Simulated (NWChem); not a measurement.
```
           SMILES         formula  geometry optimised at
-  --------------  --------------  ---------------------
A          [SiH]S  SiH2S, singlet    PBE-D3(BJ)/def2-SVP
B          C(O)CO          C2H6O2          PBE0/def2-SVP
C     C(#C)[SiH3]          C2H4Si          PBE0/def2-SVP
D  O=C/N=C/[SiH3]        C2H5NOSi          PBE0/def2-SVP
```

Q: Rank by static isotropic polarisability, lowest first, as NWChem gives it at B3LYP/6-31+G*. Flexible species stand in one conformer each, which need not be the lowest.

A: B (34.2 bohr³), C (44.6 bohr³), A (49.1 bohr³), D (63.3 bohr³)
